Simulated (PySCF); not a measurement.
**SnF2 (SMILES [F][Sn][F]): CCSDT/STO-3G**

What is the energy change on altering one bond length of SnF2 at CCSDT/STO-3G? 

The calculation is run with PySCF 2.14.0.

7 further runs of the same task are left out: 7 set aside as unsound or not needed.

**1. The structure to begin with**

SnF2 has 3 atoms, charge 0, and is taken as a singlet. As SMILES, `[F][Sn][F]`. The shape comes from GFN2-xTB, which is rough for such elements, and wasn't checked as a minimum.

Bond lengths: Sn1–F2 2.077 Å, Sn1–F3 2.076 Å. Angles: F2–Sn1–F3 102.6°.

**2. The energy at CCSDT/STO-3G**

Contents of input.py:

```python
from pyscf import gto, cc

mol = gto.M(
    atom=[
    ('Sn', (0.005290, -0.007560, -0.865150)),
    ('F', (1.618310, -0.021230, 0.443060)),
    ('F', (-1.623610, 0.028790, 0.422090)),
],
    verbose=4,
    basis='sto-3g',
    spin=0,
    max_memory=1860,
)

mf = mol.RHF()
mf.conv_tol = 1e-10
mf.kernel()
if not mf.converged:
    mf = mf.newton().run(mf.mo_coeff, mf.mo_occ)

mycc = cc.CCSDT(mf, frozen=20)
mycc.kernel()
etot = mycc.e_tot
print('Final energy', etot)
```

Command:

```sh
$ OMP_NUM_THREADS=1 python input.py
```

The program printed:

```text
PySCF version 2.14.0

[INPUT] num. atoms = 3
[INPUT] num. electrons = 68
[INPUT] charge = 0
[INPUT] spin (= nelec alpha-beta = 2S) = 0
[INPUT] symmetry False subgroup None
[INPUT] Mole.unit = angstrom
[INPUT] Symbol           X                Y                Z      unit          X                Y                Z       unit  Magmom
[INPUT]  1 Sn     0.005290000000  -0.007560000000  -0.865150000000 AA    0.009996651199  -0.014286329502  -1.634896556667 Bohr   0.0
[INPUT]  2 F      1.618310000000  -0.021230000000   0.443060000000 AA    3.058162684645  -0.040118885625   0.837262056750 Bohr   0.0
[INPUT]  3 F     -1.623610000000   0.028790000000   0.422090000000 AA   -3.068178233105   0.054405215126   0.797634499918 Bohr   0.0

nuclear repulsion = 242.558609252365
number of shells = 17
number of NR pGTOs = 111
number of NR cGTOs = 37
basis = sto-3g
ecp = {}

[... 39 lines left out ...]
converged SCF energy = -6159.31021389925
[... 16 lines left out ...]
WARN: A large `blksize` is being used, which may cause large memory consumption
[... 12 lines left out ...]
Init t2, MP2 energy = -6159.385786378641  E_corr(MP2) -0.075572479393
[... 22 lines left out ...]
RCCSDT converged
[... 3 lines left out ...]
Final energy -6159.420845106843
```

It took 3.9 s on 1 thread of Arm Neoverse V1, shared host; peak memory 0.12 GiB.

**3. The distorted shape, same level**

Contents of calc.py:

```python
from pyscf import gto, scf, cc

molecule = gto.M(
    atom='''
Sn    -0.599699    -0.009120    -2.129379
F      3.058163    -0.040119     0.837262
F     -3.677874     0.059572     0.303152
''',
    max_memory=1860,
    basis='sto-3g',
    spin=0,
    unit='bohr',
    verbose=3,
)

myscf = scf.RHF(molecule)
myscf.conv_tol = 1e-10
myscf.kernel()
if not myscf.converged:
    myscf = myscf.newton().run(myscf.mo_coeff, myscf.mo_occ)

mycc = cc.CCSDT(myscf, frozen=20)
mycc.kernel()
energy = mycc.e_tot
print('E(%s) = %.9f' % ('CCSDT', energy))
```

Command:

```sh
$ OMP_NUM_THREADS=1 python calc.py
```

The program printed:

```text
converged SCF energy = -6159.22291854593
_make_eris_incore_RCCSDT

WARN: A large `blksize` is being used, which may cause large memory consumption
      for storing contraction intermediates. If memory is sufficient, consider using
      `pyscf.cc.rccsdt_highm.RCCSDT` instead.

RCCSDT converged
E(RCCSDT) = -6159.36478045793   E_corr = -0.1418619119960042
E_corr(same-spin) = -0.015663328987767
E_corr(oppo-spin) = -0.126198583008237
E(CCSDT) = -6159.364780458
```

Run time: 5.1 s. Hardware: 1 thread of Arm Neoverse V1, shared host; peak memory 0.11 GiB.

**4. What came out**

Level: CCSDT/STO-3G, 20 core orbitals frozen.

```
                                                          quantity           value
                                         first shape: total energy  -6159.42085 Eh
                 first shape: dipole moment (Hartree–Fock density)          1.12 D
                  first shape: HOMO energy (Hartree–Fock orbitals)        -5.53 eV
                  first shape: LUMO energy (Hartree–Fock orbitals)         4.24 eV
                first shape: HOMO–LUMO gap (Hartree–Fock orbitals)         9.77 eV
         first shape: correlation energy (20 core orbitals frozen)      -110.6 mEh
                                        first shape: T1 diagnostic           0.030
                                     distorted shape: total energy  -6159.36478 Eh
             distorted shape: dipole moment (Hartree–Fock density)          1.90 D
              distorted shape: HOMO energy (Hartree–Fock orbitals)        -5.20 eV
              distorted shape: LUMO energy (Hartree–Fock orbitals)         3.83 eV
            distorted shape: HOMO–LUMO gap (Hartree–Fock orbitals)         9.03 eV
     distorted shape: correlation energy (20 core orbitals frozen)      -141.9 mEh
                                    distorted shape: T1 diagnostic           0.036
energy change with the Sn1–F2 bond stretched from 2.077 to 2.492 Å        1.526 eV
```

What this shows: With the Sn1–F2 bond stretched from 2.077 to 2.492 Å the energy rises by 1.53 eV (147 kJ/mol). The first shape isn't relaxed at this level, so the change isn't measured from a minimum. The minimal basis adds a large error of its own. The T1 diagnostic (first shape) of 0.030 is above the customary mark for such species, so a single reference may not serve. Mulliken charges (first shape) of the mean-field density run from -0.34 on F2 to +0.67 on Sn1; they depend strongly on the basis. Relativity is left out (first shape) although the molecule holds a heavy atom. The T1 diagnostic (distorted shape) of 0.036 is above the customary mark for such species, so a single reference may not serve. Mulliken charges (distorted shape) of the mean-field density run from -0.32 on F3 to +0.63 on Sn1; they depend strongly on the basis.
